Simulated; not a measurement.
A first try at a short molecular-dynamics run of H2Zn, SMILES [ZnH2], using the Python package of the program (0.2.0).

Script `h2zn_md.py`:
```python
"""Molecular dynamics of one H2Zn molecule."""

import dft as az
import numpy as np

GEOMETRY = """
Zn    0.15530   -0.13140    0.06230
H     0.45200    1.24300    0.38510
H    -0.61830   -1.17640   -0.46070
"""

mol = az.Crystal.molecule()
for line in GEOMETRY.strip().splitlines():
    symbol, *xyz = line.split()
    mol = mol.atom(symbol, [float(v) for v in xyz])

calc = (
    mol.calculation()
    .functional("BLYP")
    .md("nvt_nose_hoover", timestep=0.5, steps=40, temperature=200, initial_velocities="maxwell_boltzmann", seed=52, thermostat_time=10)
)
frames = []
res = calc.session().plan().execute(on_event=lambda e: frames.append(e["data"]) if e["event"] == "md_step" else None)
print("t (fs)   E_pot (eV)      E_kin (eV)   T (K)   d(0-1) (A)")
for f in frames[::1]:
    xyz = np.array(f["positions_ang"])
    print(f"{f['time_fs']:6.2f} {f['lagrangian_ev']:14.5f} {f['e_kin_ev']:10.5f} {f['temperature_k']:8.1f} {np.linalg.norm(xyz[0] - xyz[1]):9.4f}")
kept = np.array([f["conserved_ev"] for f in frames])
print(f"conserved energy moves by at most {1000 * np.ptp(kept):.3f} meV")
```

```console
$ python h2zn_md.py
Traceback (most recent call last):
  File "h2zn_md.py", line 23, in <module>
    res = calc.session().plan().execute(on_event=lambda e: frames.append(e["data"]) if e["event"] == "md_step" else None)
          ~~~~~~~~~~~~^^
  ...
dft.RefusalError: crystal.periodic: [false, false, false] — plane waves serve no molecule in free space; run it in a periodic box (the manual's SCF settings, § Molecules in a box). Leave crystal.periodic out and type crystal.lattice, kpoints, scf.occupations.method, an open shell's moments and, for an ion, output.charged_corrections. Or set basis.gaussian
$ echo $?
1
```
(Library frames cut from the traceback.)

Find the fault and give the corrected script.

The fault: no basis is stated. The correction:

```diff
--- before
+++ after
@@ -18,2 +18,3 @@
     mol.calculation()
+    .basis(gaussian="def2-SVP")  # atom-centred Gaussian functions
     .functional("BLYP")
```

The mended script runs so:

```console
$ python h2zn_md.py
t (fs)   E_pot (eV)      E_kin (eV)   T (K)   d(0-1) (A)
  0.00   -48445.84039    0.02585    200.0    1.4426
  0.50   -48445.88362    0.06847    529.7    1.4538
  1.00   -48445.94183    0.12501    967.1    1.4687
  1.50   -48446.00438    0.18232   1410.5    1.4866
  2.00   -48446.06123    0.22635   1751.1    1.5065
  2.50   -48446.10532    0.24674   1908.9    1.5274
  3.00   -48446.13373    0.24070   1862.1    1.5481
  3.50   -48446.14735    0.21356   1652.2    1.5675
  4.00   -48446.14947    0.17528   1356.0    1.5848
  4.50   -48446.14421    0.13554   1048.5    1.5998
  5.00   -48446.13529    0.10060    778.2    1.6122
  5.50   -48446.12556    0.07300    564.8    1.6220
  6.00   -48446.11700    0.05290    409.2    1.6294
  6.50   -48446.11086    0.03947    305.4    1.6346
  7.00   -48446.10795    0.03180    246.0    1.6376
  7.50   -48446.10869    0.02909    225.1    1.6386
  8.00   -48446.11323    0.03074    237.8    1.6377
  8.50   -48446.12150    0.03616    279.8    1.6350
  9.00   -48446.13316    0.04470    345.8    1.6306
  9.50   -48446.14767    0.05554    429.7    1.6246
 10.00   -48446.16429    0.06767    523.6    1.6172
 10.50   -48446.18210    0.07992    618.3    1.6086
 11.00   -48446.20008    0.09098    703.9    1.5990
 11.50   -48446.21720    0.09961    770.6    1.5888
 12.00   -48446.23248    0.10480    810.8    1.5782
 12.50   -48446.24515    0.10595    819.7    1.5676
 13.00   -48446.25474    0.10302    797.0    1.5573
 13.50   -48446.26111    0.09647    746.4    1.5476
 14.00   -48446.26447    0.08724    675.0    1.5388
 14.50   -48446.26534    0.07648    591.7    1.5310
 15.00   -48446.26446    0.06534    505.5    1.5245
 15.50   -48446.26266    0.05485    424.4    1.5193
 16.00   -48446.26073    0.04578    354.2    1.5156
 16.50   -48446.25937    0.03859    298.6    1.5133
 17.00   -48446.25906    0.03348    259.0    1.5124
 17.50   -48446.26003    0.03038    235.0    1.5128
 18.00   -48446.26232    0.02904    224.6    1.5145
 18.50   -48446.26572    0.02904    224.7    1.5172
 19.00   -48446.26989    0.02990    231.3    1.5209
 19.50   -48446.27440    0.03111    240.7    1.5254
 20.00   -48446.27878    0.03219    249.1    1.5305
conserved energy moves by at most 2.518 meV
```

Caveats:
- Total energies depend on the basis set; only differences at equal settings carry meaning.
- The trajectory is only some femtoseconds long, so its temperature is not equilibrated; where the script doesn't relax first, it starts from a rough generated geometry.
- The temperature counts the internal degrees of freedom alone.
- Hardware and time: 29 s on 1 thread of Arm Neoverse V1, on a shared host, peak memory 0.16 GiB.
